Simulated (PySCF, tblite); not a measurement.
# C₅H₈GeN₂O: geometry, infrared bands and NMR shifts

Aim: predict the infrared bands and NMR shifts of C₅H₈GeN₂O (`C[N]([GeH3])/C=C(\C#N)C=O`).

Programs: tblite 0.8.0 and PySCF 2.14.0, with density-fitted response routines of our own. Each step states its level of theory. These are calculated values for one molecule in the gas phase, unless marked as measured. Atoms are numbered from 0 throughout.

## Step 1: The molecule as given

17 atoms, charge 0, multiplicity 1; geometry from: force field or distance geometry start.

Bonds of the start (Å): C0–N1 1.45, N1–Ge2 1.87, N1–C3 1.44, C3–C4 1.34, C4–C5 1.45, C5–N6 1.15, C4–C7 1.48, C7–O8 1.27, C0–H9 1.10, C0–H10 1.12, C0–H11 1.11, Ge2–H12 1.55, Ge2–H13 1.55, Ge2–H14 1.56, C3–H15 1.09, C7–H16 1.08.

## Step 2: Optimising the geometry with GFN2-xTB

What the job is given:

```
{"job": {"kind": "relax", "xc": "GFN2-xTB", "basis": "xTB"}, "charge": 0, "multiplicity": 1}
C     -1.551100    -0.133600    -0.952800
N     -0.781500     0.190600     0.233000
Ge    -1.673800     0.660200     1.811400
C      0.645300     0.413800     0.199400
C      1.512800    -0.334100    -0.501400
C      1.094300    -1.487600    -1.273800
N      0.777000    -2.411600    -1.887000
C      2.956400     0.005100    -0.463100
O      3.795800    -0.691000    -1.104300
H     -1.126400     0.367200    -1.838200
H     -2.608500     0.223500    -0.843800
H     -1.592300    -1.231400    -1.103600
H     -1.237000    -0.264000     2.973500
H     -1.342400     2.132400     2.166100
H     -3.216400     0.528800     1.606900
H      1.039300     1.195400     0.851600
H      3.301600     0.848400     0.116200
```

Started as:

```console
> OMP_NUM_THREADS=1 python probes_run.py task.json out
```

The driver reads the jobs from task.json and runs them one after another.

Log:

```text
step      E/eV     max force
  0    -721.69527    4.415
  1    -721.91035    4.507
  2    -722.06498    1.576
  3    -722.10083    2.785
  4    -722.17884    1.216
  5    -722.21206    0.648
  6    -722.22562    0.348
  7    -722.25360    0.517
  8    -722.27568    0.625
  9    -722.29781    0.396
 10    -722.31159    0.341
 11    -722.32316    0.296
 12    -722.33342    0.370
 13    -722.34192    0.293
 14    -722.34707    0.160
 15    -722.35032    0.144
 16    -722.35313    0.172
 17    -722.35576    0.160
 18    -722.35801    0.103
 19    -722.36000    0.120
 20    -722.36218    0.132
 21    -722.36496    0.149
 22    -722.36838    0.140
 23    -722.37190    0.126
 24    -722.37497    0.134
 25    -722.37782    0.115
 26    -722.38072    0.125
 27    -722.38357    0.147
 28    -722.38633    0.141
 29    -722.38914    0.139
 30    -722.39242    0.141
 31    -722.39701    0.184
 32    -722.40336    0.217
 33    -722.41021    0.191
 34    -722.41630    0.192
 35    -722.42278    0.195
 36    -722.42978    0.216
 37    -722.43584    0.215
 38    -722.43876    0.690
 39    -722.44251    0.139
 40    -722.44469    0.107
 41    -722.44738    0.092
 42    -722.44839    0.079
 43    -722.45006    0.085
 44    -722.45100    0.080
 45    -722.45191    0.074
 46    -722.45266    0.072
 47    -722.45345    0.077
 48    -722.45435    0.084
 49    -722.45546    0.086
 50    -722.45655    0.072
 51    -722.45731    0.066
 52    -722.45777    0.134
 53    -722.45820    0.073
 54    -722.45876    0.069
 55    -722.45973    0.054
 56    -722.46015    0.055
 57    -722.46063    0.062
 58    -722.46106    0.057
 59    -722.46164    0.058
 60    -722.46222    0.062
 61    -722.46279    0.060
 62    -722.46332    0.058
 63    -722.46392    0.070
 64    -722.46464    0.084
 65    -722.46545    0.074
 66    -722.46633    0.074
 67    -722.46729    0.070
 68    -722.46831    0.079
 69    -722.46928    0.087
 70    -722.47012    0.079
 71    -722.47095    0.071
 72    -722.47187    0.074
 73    -722.47277    0.071
 74    -722.47344    0.056
 75    -722.47351    0.093
 76    -722.47408    0.056
 77    -722.47427    0.031
 78    -722.47451    0.027
 79    -722.47461    0.034
 80    -722.47473    0.029
 81    -722.47500    0.050
 82    -722.47514    0.053
 83    -722.47542    0.042
 84    -722.47567    0.041
 85    -722.47599    0.034
 86    -722.47626    0.068
 87    -722.47648    0.078
 88    -722.47665    0.073
 89    -722.47686    0.047
 90    -722.47711    0.041
 91    -722.47740    0.045
 92    -722.47771    0.051
 93    -722.47799    0.058
 94    -722.47816    0.057
 95    -722.47847    0.047
 96    -722.47873    0.035
 97    -722.47892    0.036
 98    -722.47908    0.038
 99    -722.47930    0.034
100    -722.47955    0.037
101    -722.47977    0.033
102    -722.47992    0.034
103    -722.48008    0.035
104    -722.48030    0.038
105    -722.48058    0.044
106    -722.48091    0.056
107    -722.48136    0.079
108    -722.48214    0.096
109    -722.48337    0.117
110    -722.48492    0.133
111    -722.48352    0.207
112    -722.48686    0.094
113    -722.48738    0.060
114    -722.48833    0.072
115    -722.48891    0.061
116    -722.48950    0.058
117    -722.48998    0.061
118    -722.49045    0.084
119    -722.49102    0.116
120    -722.49172    0.122
121    -722.49239    0.109
122    -722.49290    0.067
123    -722.49323    0.054
124    -722.49344    0.060
125    -722.49378    0.057
126    -722.49417    0.045
127    -722.49450    0.039
128    -722.49464    0.026
129    -722.49477    0.027
130    -722.49495    0.030
131    -722.49509    0.033
132    -722.49519    0.032
133    -722.49527    0.022
134    -722.49534    0.018
135    -722.49540    0.016
136    -722.49548    0.025
137    -722.49556    0.027
138    -722.49567    0.033
139    -722.49582    0.033
140    -722.49599    0.033
141    -722.49618    0.037
142    -722.49635    0.036
143    -722.49647    0.023
144    -722.49655    0.023
145    -722.49662    0.024
146    -722.49669    0.020
147    -722.49677    0.026
148    -722.49685    0.022
149    -722.49693    0.019
150    -722.49699    0.013
151    -722.49703    0.013
152    -722.49706    0.014
153    -722.49707    0.007
```

The steps of the relaxation: (not every step is listed)

```
step  energy from step 0 (eV)  largest force (eV/Å)
   0                   0.0000                4.4154
   1                  -0.2151                4.5070
   2                  -0.3697                1.5762
   3                  -0.4056                2.7848
   4                  -0.4836                1.2164
   5                  -0.5168                0.6478
   6                  -0.5303                0.3482
   7                  -0.5583                0.5172
   8                  -0.5804                0.6254
  22                  -0.6731                0.1403
  36                  -0.7345                0.2163
  50                  -0.7613                0.0715
  64                  -0.7694                0.0835
  78                  -0.7792                0.0266
  92                  -0.7824                0.0506
 106                  -0.7856                0.0560
 120                  -0.7964                0.1224
 134                  -0.8001                0.0184
 148                  -0.8016                0.0217
 149                  -0.8017                0.0190
 150                  -0.8017                0.0125
 151                  -0.8018                0.0125
 152                  -0.8018                0.0137
 153                  -0.8018                0.0071
```

Distances of close pairs at the start and the end, largest changes first:

```
   bond  before (Å)  after (Å)  change (Å)
  N1–C3       1.445      1.339      -0.105
Ge2–H14       1.562      1.497      -0.065
  C7–O8       1.265      1.205      -0.060
Ge2–H13       1.550      1.493      -0.057
Ge2–H12       1.548      1.496      -0.051
  C4–C5       1.450      1.409      -0.041
 C7–H16       1.080      1.113      +0.033
 C0–H10       1.121      1.092      -0.030
```

The end geometry stands in the next job.

## Step 3: Infrared spectrum with GFN2-xTB

What the job is given:

```
{"job": {"kind": "ir", "xc": "GFN2-xTB", "basis": "xTB"}, "charge": 0, "multiplicity": 1}
C     -1.482455    -0.627484    -0.589142
N     -0.736411     0.170284     0.363624
Ge    -1.706175     1.001966     1.711254
C      0.594460     0.279088     0.262764
C      1.460494    -0.264043    -0.644547
C      1.096154    -1.099598    -1.719527
N      0.851426    -1.781610    -2.610209
C      2.881930     0.033397    -0.507885
O      3.776141    -0.362745    -1.211640
H     -1.355536    -0.246389    -1.603468
H     -2.541276    -0.584354    -0.326029
H     -1.155807    -1.668188    -0.568908
H     -2.407397    -0.083193     2.466279
H     -0.707332     1.745561     2.534562
H     -2.702486     1.894166     1.039413
H      1.036218     0.903620     1.036346
H      3.091054     0.701552     0.357202
```

Log:

```text
mode    cm-1     km/mol
  1      40.4      3.05
  2      71.0      0.84
  3     109.6      5.62
  4     118.7      2.23
  5     144.3      6.06
  6     176.1      4.62
  7     197.5      6.28
  8     232.1      7.76
  9     262.4      1.80
 10     280.5      1.29
 11     322.4      9.81
 12     387.6      0.26
 13     454.5      8.88
 14     546.0     92.07
 15     562.7     79.86
 16     572.5     15.43
 17     638.7     64.29
 18     741.8    285.99
 19     747.3    127.74
 20     784.2    126.37
 21     812.0     25.17
 22     831.8    129.12
 23     856.8      3.54
 24     915.1      2.35
 25    1020.7     94.37
 26    1087.7      0.64
 27    1139.5     76.71
 28    1223.3    103.55
 29    1341.6      4.46
 30    1349.3    179.53
 31    1413.1     11.16
 32    1423.2      4.03
 33    1456.1      6.83
 34    1474.2      2.67
 35    1610.5   1214.67
 36    1739.2    380.14
 37    1983.2     81.92
 38    2053.6    405.51
 39    2088.0    355.56
 40    2360.1    257.79
 41    2693.3    156.15
 42    2974.0     17.09
 43    2980.4     23.42
 44    2986.2     11.43
 45    2998.9     14.19
```

The strongest bands and the atoms that carry them (share of the mass-weighted mode):

```
cm⁻¹  km/mol                                  atoms
 742   286.0  C7 27 %, H13 17 %, H12 10 %, H14 10 %
1349   179.5    N1 34 %, C4 24 %, C3 18 %, H16 11 %
1610  1214.7                       C3 52 %, C4 32 %
1739   380.1                       C7 58 %, O8 38 %
2054   405.5                     H12 50 %, H14 49 %
2088   355.6           H13 73 %, H12 13 %, H14 12 %
2360   257.8                       C5 60 %, N6 39 %
2693   156.2                               H16 94 %
```

## Step 4: Nuclear shieldings: PBE0/pcSseg-1

Same as in step 3 but for these lines:

```diff
@@ -1,2 +1,2 @@
-{"job": {"kind": "ir", "xc": "GFN2-xTB", "basis": "xTB"}, "charge": 0, "multiplicity": 1}
+{"job": {"kind": "nmr", "xc": "PBE0", "basis": "pcSseg-1"}, "charge": 0, "multiplicity": 1}
 C     -1.482455    -0.627484    -0.589142
```

Level: GIAO PBE0/pcSseg-1 NMR shielding, non-relativistic, gas phase.

Log:

```text
coarse grid: 68512 points
cycle   1  E = -2455.8587150439  dE =  8.229e-01  |g| = 1.215e+00  |ddm| = 4.109e+00
cycle   2  E = -2454.5544337793  dE =  1.304e+00  |g| = 2.629e+00  |ddm| = 5.122e+00
cycle   3  E = -2456.0171090141  dE = -1.463e+00  |g| = 5.320e-01  |ddm| = 4.711e+00
cycle   4  E = -2456.0659099927  dE = -4.880e-02  |g| = 1.890e-01  |ddm| = 7.552e-01
cycle   5  E = -2456.0707474638  dE = -4.837e-03  |g| = 8.576e-02  |ddm| = 1.810e-01
cycle   6  E = -2456.0720815659  dE = -1.334e-03  |g| = 2.949e-02  |ddm| = 7.867e-02
cycle   7  E = -2456.0722698476  dE = -1.883e-04  |g| = 1.039e-02  |ddm| = 3.983e-02
cycle   8  E = -2456.0722898902  dE = -2.004e-05  |g| = 4.420e-03  |ddm| = 1.044e-02
cycle   9  E = -2456.0722935833  dE = -3.693e-06  |g| = 1.176e-03  |ddm| = 6.428e-03
final grid: 145248 points
cycle  10  E = -2456.0723266377  dE =  6.295e-07  |g| = 2.070e-03  |ddm| = 3.931e-03
cycle  11  E = -2456.0723235363  dE =  3.101e-06  |g| = 4.213e-03  |ddm| = 5.433e-03
cycle  12  E = -2456.0723276258  dE = -4.089e-06  |g| = 4.470e-04  |ddm| = 3.664e-03
cycle  13  E = -2456.0723276699  dE = -4.412e-08  |g| = 1.143e-04  |ddm| = 4.547e-04
cycle  14  E = -2456.0723276725  dE = -2.557e-09  |g| = 1.263e-05  |ddm| = 1.001e-04
cycle  15  E = -2456.0723276725  dE = -2.183e-11  |g| = 4.941e-06  |ddm| = 1.503e-05
converged SCF energy = -2456.0723276725

GIAO shielding tensors (ppm)
atom      isotropic    diamagn.    paramagn.     s11        s22        s33       span
  0 C      147.685     248.347    -100.661    128.405    138.057    176.594     48.189
  1 N      155.753     335.962    -180.209     77.593    172.461    217.205    139.612
  2 Ge    1427.750    2756.715   -1328.965   1290.651   1366.291   1626.309    335.658
  3 C       17.431     252.926    -235.495    -87.040     13.168    126.164    213.204
  4 C       91.062     263.149    -172.087     44.386     83.397    145.402    101.016
  5 C       64.972     259.668    -194.696    -50.941    -41.425    287.282    338.223
  6 N      -61.088     342.105    -403.193   -243.368   -159.269    219.373    462.742
  7 C       -0.887     241.303    -242.190    -96.345     11.378     82.305    178.650
  8 O     -286.725     388.425    -675.151   -848.303   -374.011    362.138   1210.441
  9 H       27.614      32.265      -4.650     22.818     26.428     33.597     10.778
 10 H       28.977      31.268      -2.291     23.503     29.347     34.080     10.577
 11 H       27.602      32.292      -4.690     22.783     26.443     33.579     10.796
 12 H       26.915      29.112      -2.197     20.059     22.745     37.941     17.883
 13 H       27.114      29.256      -2.142     20.370     23.057     37.915     17.545
 14 H       26.915      29.099      -2.184     20.073     22.729     37.942     17.869
 15 H       25.029      33.586      -8.557     21.679     22.844     30.562      8.883
 16 H       22.563      27.578      -5.015     20.375     22.068     25.246      4.871
```

Run time: 2.5 min. Hardware: 1 thread of Intel Xeon at 2.50GHz, shared host; peak memory 0.94 GiB.

Shifts follow as δ = σ(reference) − σ, with reference shieldings (ppm) from runs at the same level and on the same kind of geometry: ¹H TMS 31.72, ¹³C TMS 186.9, ¹⁵N NH3 267.7, ¹⁷O H2O 336.1, ⁷³Ge GeMe4 1331. The references are single molecules in the gas phase, so shifts against H2O, NH3, PH3, H3PO4 or CFCl3 are not on the usual liquid scales and can be off by tens of ppm. Atoms listed in one row are averaged.

```
        atoms                                    environment  σ (ppm)  δ (ppm)
           C7                       aldehyde carbonyl carbon     -0.9    187.8
           C3                 alkene carbon bearing nitrogen     17.4    169.5
           C5                                 nitrile carbon     65.0    122.0
           C4  β carbon of an enol-ether or enamine type C=C     91.1     95.9
           C0                      methyl carbon bonded to N    147.7     39.2
          H16        hydrogen on an aldehyde carbonyl carbon    22.56     9.15
          H15  hydrogen on an alkene carbon bearing nitrogen    25.03     6.69
H12, H13, H14            hydrogen on a germanium bonded to N    26.98     4.74
 H9, H10, H11        hydrogen on a methyl carbon bonded to N    28.06     3.65
           N6                               nitrile nitrogen    -61.1    328.8
           N1                               enamine nitrogen    155.8    112.0
          Ge2                     germanium bonded to N, 3 H     1428      -97
           O8                                aldehyde oxygen   -286.7    622.8
```

The run also stored atomic charges by several schemes (e):

```
atoms  Mulliken    IAO  Hirshfeld  ESP fit
   C0     -0.06  -0.31      -0.06    -0.35
   N1     -0.88  -0.34      -0.11    -0.06
  Ge2      0.45   0.64       0.40     0.37
   C3      0.40   0.03       0.04    -0.10
   C4     -0.45  -0.21      -0.06    -0.34
   C5      0.15   0.14       0.07     0.53
   N6     -0.25  -0.26      -0.23    -0.52
   C7      0.35   0.25       0.10     0.41
   O8     -0.36  -0.41      -0.24    -0.44
```

Mayer bond orders: C0–N1 0.91, N1–Ge2 0.70, N1–C3 1.20, C3–C4 1.48, C4–C5 1.05, C5–N6 3.01, C4–C7 1.04, C7–O8 2.01.

## Step 5: Summary of results

```
                                                              quantity                                value
                             strongest single infrared mode (GFN2-xTB)               1610 cm⁻¹, 1215 km/mol
                                          zero-point energy (GFN2-xTB)                        71.8 kcal/mol
                                ¹³C shifts against TMS (PBE0/pcSseg-1)  187.8, 169.5, 122.0, 95.9, 39.2 ppm
¹H shifts against TMS (PBE0/pcSseg-1, means over atoms taken as alike)           9.15, 6.69, 4.74, 3.65 ppm
                                ¹⁵N shifts against NH3 (PBE0/pcSseg-1)                     328.8, 112.0 ppm
                             ⁷³Ge shifts against GeMe4 (PBE0/pcSseg-1)                              -97 ppm
                                ¹⁷O shifts against H2O (PBE0/pcSseg-1)                            622.8 ppm
```

In words: Over 153 steps the energy fell by 0.802 eV; of the close pairs, N1–C3 changed most, 1.445 to 1.339 Å. All 45 modes are real, so the xTB geometry is a minimum. The strongest single mode, at 1610 cm⁻¹, moves mainly C3 and C4. GFN2-xTB is a fitted tight-binding method: band positions and strengths are rough. Its intensities can rank the bands wrongly. C7 (aldehyde carbonyl carbon) lies farthest downfield among carbon, at 187.8 ppm; the double bond to the heteroatom, with no lone-pair donor beside it, deshields it most. The most deshielded hydrogen is H16 (hydrogen on an aldehyde carbonyl carbon), at 9.15 ppm: the formyl region, downfield of aromatic protons. At PBE0/pcSseg-1: Shielding is most anisotropic at O8 (span 1210 ppm, paramagnetic term -675 ppm). Spin-orbit coupling is left out, which matters for shieldings and couplings at and beside the heavy atoms.
